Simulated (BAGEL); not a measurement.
**RI-MP2/def2-SVP (density fitting with qzvpp-jkfit) run of [GaF4]− (SMILES [F][Ga-]([F])([F])[F])**

What is the energy change on altering one bond length of [GaF4]− at RI-MP2/def2-SVP (density fitting with qzvpp-jkfit)? 

The results are computed with BAGEL 1.2.2.

### 1 The system as given

[GaF4]−: 5 atoms, total charge -1, spin state singlet. As SMILES, `[F][Ga-]([F])([F])[F]`. The shape comes from GFN2-xTB, which is rough for such elements, and wasn't checked as a minimum.

Bond lengths: Ga1–F2 1.766 Å, Ga1–F3 1.764 Å, Ga1–F4 1.765 Å, Ga1–F5 1.764 Å. Angles: F2–Ga1–F3 109.3°, F2–Ga1–F4 109.6°, F2–Ga1–F5 109.5°, F3–Ga1–F4 109.5°, F3–Ga1–F5 109.6°, F4–Ga1–F5 109.3°.

### 2 The energy at RI-MP2/def2-SVP (density fitting with qzvpp-jkfit)

Contents of input.json:

```json
{ "bagel": [

{
  "title": "molecule",
  "basis": "svp",
  "df_basis": "qzvpp-jkfit",
  "angstrom": "true",
  "geometry": [
    { "atom": "Ga", "xyz": [    0.000160,   -0.000130,   -0.000070 ] },
    { "atom": "F", "xyz": [    0.013270,   -0.019080,    1.765320 ] },
    { "atom": "F", "xyz": [    1.660890,    0.011250,   -0.595480 ] },
    { "atom": "F", "xyz": [   -0.840540,    1.443030,   -0.571690 ] },
    { "atom": "F", "xyz": [   -0.833770,   -1.435070,   -0.598070 ] }
  ]
},
{ "title": "hf", "charge": -1 },
{ "title": "mp2", "charge": -1, "ncore": 13 }

]}
```

Launch:

```bash
$ BAGEL_NUM_THREADS=1 BAGEL input.json > input.out
```

Log:

```text
* using 1 threads per process

  ===============================================================
  ===============================================================

  *** Geometry ***

  { "atom" : "Ga", "xyz" : [      0.000302,     -0.000246,     -0.000132 ] },
  { "atom" : "F", "xyz" : [      0.025077,     -0.036056,      3.335971 ] },
  { "atom" : "F", "xyz" : [      3.138627,      0.021259,     -1.125294 ] },
  { "atom" : "F", "xyz" : [     -1.588390,      2.726931,     -1.080338 ] },
  { "atom" : "F", "xyz" : [     -1.575597,     -2.711889,     -1.130189 ] },

  Number of auxiliary basis functions:      574

  Since a DF basis is specified, we compute 2- and 3-index integrals:
    o Being stored without compression. Storage requirement is 0.036 GB

  Number of basis functions:       88
  Number of electrons      :       67

    * METHOD: MOLECULE                             0.28

  *** RHF ***

  === Nuclear Repulsion ===
   423.8726233574

      * DIIS with orbital gradients will be used.

  === RHF iteration (svp) ===
      0      -2320.28216455          0.02600290           0.14
      1      -2320.52932006          0.01736774           0.13
      2      -2320.69702758          0.00081597           0.13
      3      -2320.69739585          0.00029263           0.14
      4      -2320.69745557          0.00001975           0.14
      5      -2320.69745621          0.00000367           0.14
      6      -2320.69745623          0.00000063           0.13
      7      -2320.69745623          0.00000018           0.13
      8      -2320.69745623          0.00000005           0.14
      9      -2320.69745623          0.00000001           0.14
    * SCF iteration converged.

    * Permanent dipole moment:
           (   -0.001033,     0.001152,     0.000866) a.u.

    * METHOD: HF                                   1.60

  *** RHF ***

  === Nuclear Repulsion ===
   423.8726233574

      * DIIS with orbital gradients will be used.

  === RHF iteration (svp) ===
      0      -2320.69745623          0.00000000           0.14
    * SCF iteration converged.

    * Permanent dipole moment:
           (   -0.001033,     0.001152,     0.000867) a.u.

  === DF-MP2 calculation ===

    * freezing 13 orbitals
    * 3-index integral transformation done
    * assembly done

      MP2 correlation energy:   -0.9601488994      0.09

      MP2 total energy:       -2321.6576051309

    * METHOD: MP2                                  0.37

  ===============================================================
```

Run time: 2.4 s. Hardware: 1 thread of Arm Neoverse V2, shared host; peak memory 0.15 GiB.

### 3 The distorted shape

Contents of mp2.json:

```json
{ "bagel" : [

{
  "title" : "molecule",
  "basis" : "svp",
  "df_basis" : "qzvpp-jkfit",
  "angstrom" : "true",
  "geometry" : [
    { "atom" : "Ga", "xyz" : [      -0.015572,       0.022610,      -2.118549 ] },
    { "atom" : "F", "xyz" : [       0.013270,      -0.019080,       1.765320 ] },
    { "atom" : "F", "xyz" : [       1.645158,       0.033990,      -2.713959 ] },
    { "atom" : "F", "xyz" : [      -0.856272,       1.465770,      -2.690169 ] },
    { "atom" : "F", "xyz" : [      -0.849502,      -1.412330,      -2.716549 ] }
  ]
},

{
  "title" : "hf",
  "charge" : -1
},

{
  "title" : "mp2",
  "charge" : -1,
  "ncore" : 13
}

]}
```

Launch:

```bash
$ BAGEL_NUM_THREADS=1 BAGEL mp2.json > mp2.out
```

Log:

```text
* using 1 threads per process

  ===============================================================
  ===============================================================

  *** Geometry ***

  { "atom" : "Ga", "xyz" : [     -0.029427,      0.042727,     -4.003477 ] },
  { "atom" : "F", "xyz" : [      0.025077,     -0.036056,      3.335971 ] },
  { "atom" : "F", "xyz" : [      3.108898,      0.064232,     -5.128639 ] },
  { "atom" : "F", "xyz" : [     -1.618120,      2.769904,     -5.083683 ] },
  { "atom" : "F", "xyz" : [     -1.605326,     -2.668917,     -5.133534 ] },

  Number of auxiliary basis functions:      574

  Since a DF basis is specified, we compute 2- and 3-index integrals:
    o Being stored without compression. Storage requirement is 0.036 GB

  Number of basis functions:       88
  Number of electrons      :       67

    * METHOD: MOLECULE                             0.28

  *** RHF ***

  === Nuclear Repulsion ===
   360.5952683309

      * DIIS with orbital gradients will be used.

  === RHF iteration (svp) ===
      0      -2319.99721721          0.02678959           0.14
      1      -2320.17438911          0.02179127           0.13
      2      -2320.49262467          0.00235459           0.13
      3      -2320.49694730          0.00067505           0.13
      4      -2320.49743362          0.00014491           0.13
      5      -2320.49749242          0.00006387           0.13
      6      -2320.49750514          0.00003153           0.13
      7      -2320.49750843          0.00000741           0.13
      8      -2320.49750861          0.00000150           0.13
      9      -2320.49750861          0.00000040           0.13
     10      -2320.49750861          0.00000019           0.13
     11      -2320.49750861          0.00000006           0.13
     12      -2320.49750861          0.00000002           0.13
     13      -2320.49750861          0.00000001           0.13
    * SCF iteration converged.

    * Permanent dipole moment:
           (    0.028913,    -0.042688,     4.096356) a.u.

    * METHOD: HF                                   2.12

  *** RHF ***

  === Nuclear Repulsion ===
   360.5952683309

      * DIIS with orbital gradients will be used.

  === RHF iteration (svp) ===
      0      -2320.49750861          0.00000001           0.13
    * SCF iteration converged.

    * Permanent dipole moment:
           (    0.028913,    -0.042688,     4.096357) a.u.

  === DF-MP2 calculation ===

    * freezing 13 orbitals
    * 3-index integral transformation done
    * assembly done

      MP2 correlation energy:   -0.9636408588      0.08

      MP2 total energy:       -2321.4611494716

    * METHOD: MP2                                  0.36

  ===============================================================
```

It took 2.9 s on 1 thread of Arm Neoverse V2, shared host; peak memory 0.15 GiB.

### 4 What came out

At RI-MP2/def2-SVP (density fitting with qzvpp-jkfit), 13 core orbitals frozen:

```
                                                          quantity           value
                                         first shape: total energy  -2321.65761 Eh
         first shape: correlation energy (13 core orbitals frozen)      -960.1 mEh
                                     distorted shape: total energy  -2321.46115 Eh
     distorted shape: correlation energy (13 core orbitals frozen)      -963.6 mEh
energy change with the Ga1–F2 bond stretched from 1.766 to 3.884 Å        5.346 eV
```

What this shows: With the Ga1–F2 bond stretched from 1.766 to 3.884 Å the energy rises by 5.35 eV (123 kcal/mol). The first shape isn't relaxed at this level, so the change isn't measured from a minimum.
